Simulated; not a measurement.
# HfGeS: element swaps in one structure

The task here is to estimate one member of a computed series from the others.

Computed with an electronic-structure code (DFT PBEsol, scalar-relativistic, plane waves, PAW, unless a step's input says otherwise).

1 further run of the same task is left out (set aside as unsound or not needed). Runs told in other sessions of the task aren't counted.

## The starting structure

It takes space group P4/nmm (No. 129, tetragonal). Conventional cell: a = 3.585 Å, b = 3.585 Å, c = 7.899 Å, α = 90.00°, β = 90.00°, γ = 90.00°. Around Hf (site symmetry 4mm) lie 5 S at 2.67 to 2.71 Å and 4 Ge at 2.82 Å. Ge (site symmetry -4m2) is surrounded by 4 Ge at 2.53 Å and 4 Hf at 2.82 Å. Around S (site symmetry 4mm) lie 5 Hf at 2.67 to 2.71 Å.

As a file:

```
Hf Ge S
1.0
     3.58481    0.00000    0.00000
     0.00000    3.58481    0.00000
     0.00000    0.00000    7.89885
Hf Ge S
2 2 2
Direct
  0.00000 0.50000 0.27544
  0.50000 0.00000 0.72456
  0.00000 0.00000 0.00000
  0.50000 0.50000 0.00000
  0.00000 0.50000 0.61884
  0.50000 0.00000 0.38116
```

This cell was relaxed beforehand with the same method: volume 16.92 Å³/atom, gap on the mesh none (metal).

Set-up of the first run:

input.yaml reads:

```yaml
crystal:
  lattice:
    - [3.7409441411, 0.0, 0.0]
    - [0.0, 3.7409441411, 0.0]
    - [0.0, 0.0, 8.2428864713]
  atoms:
    - { symbol: Hf, position: [0.0, 0.5, 0.2754421362] }
    - { symbol: Hf, position: [0.5, 0.0, 0.7245578638] }
    - { symbol: Pb, position: [0.0, 0.0, 0.0] }
    - { symbol: Pb, position: [0.5, 0.5, 0.0] }
    - { symbol: S, position: [0.0, 0.5, 0.6188444676] }
    - { symbol: S, position: [0.5, 0.0, 0.3811555324] }
basis:
  ecutwfc: 420
kpoints:
  mp_grid: { grid: [6, 6, 2] }
hamiltonian:
  xc: pbesol
scf:
  occupations: { method: gaussian, width: 0.1 }
output:
  forces: true
  stress: true
  eigenvalues: true
```

The run is started by

```bash
> dft run input.yaml --threads 1 --pin off --max-ram 2560MiB --backend cpu --events-out ev --progress --plain --runs-dir out
```

Steps of the session up to this table: Probe: one point at the start (HfPbS); A loose first relaxation (HfPbS); Relaxing cell and atoms (HfPbS).

One table of the session follows, with a row left open; its other results are not shown here.

Lengths are those of the vectors of the cell that was run:

```
         swap  volume (Å³/atom)  a (Å)  b (Å)  c (Å)  ΔH_f (eV/atom)
         none             16.92  3.585  3.585  7.899          -1.165
       Ge → C                 ?      ?      ?      ?               ?
Ge → C, S → O              9.68  2.990  2.990  6.501          -1.510
      Ge → Pb             21.13  3.971  3.971  8.038          -0.496
```

Q: Estimate the row for Ge → C from the others.

The run gave: volume (Å³/atom): 13.30; a (Å): 3.318; b (Å): 3.318; c (Å): 7.245; ΔH_f (eV/atom): -0.502. In the column «volume (Å³/atom)» it lies between Ge → C, S → O (9.68) and none (16.92).

Lengths are those of the computed cell. ΔH_f is taken against the elements in their standard states, computed with the same functional; temperature and zero-point motion are left out. Rows of earlier swaps come from the sessions before.

Caveats from the session: Warnings in the runs' records: band edges overlap.

Timing: 7 timed runs behind this (inputs of 6 atoms) took 8.1 s to 4.5 min of wall time each (median 72 s), on one thread of Arm Neoverse V1 or Arm Neoverse V2. Among them: PBEsol single point, 8.1 s; PBEsol cell relaxation (5 runs), 69 s to 4.5 min each. The times give a sense of scale, and aren't a controlled comparison. The hosts were shared with other jobs. The program was a development build.
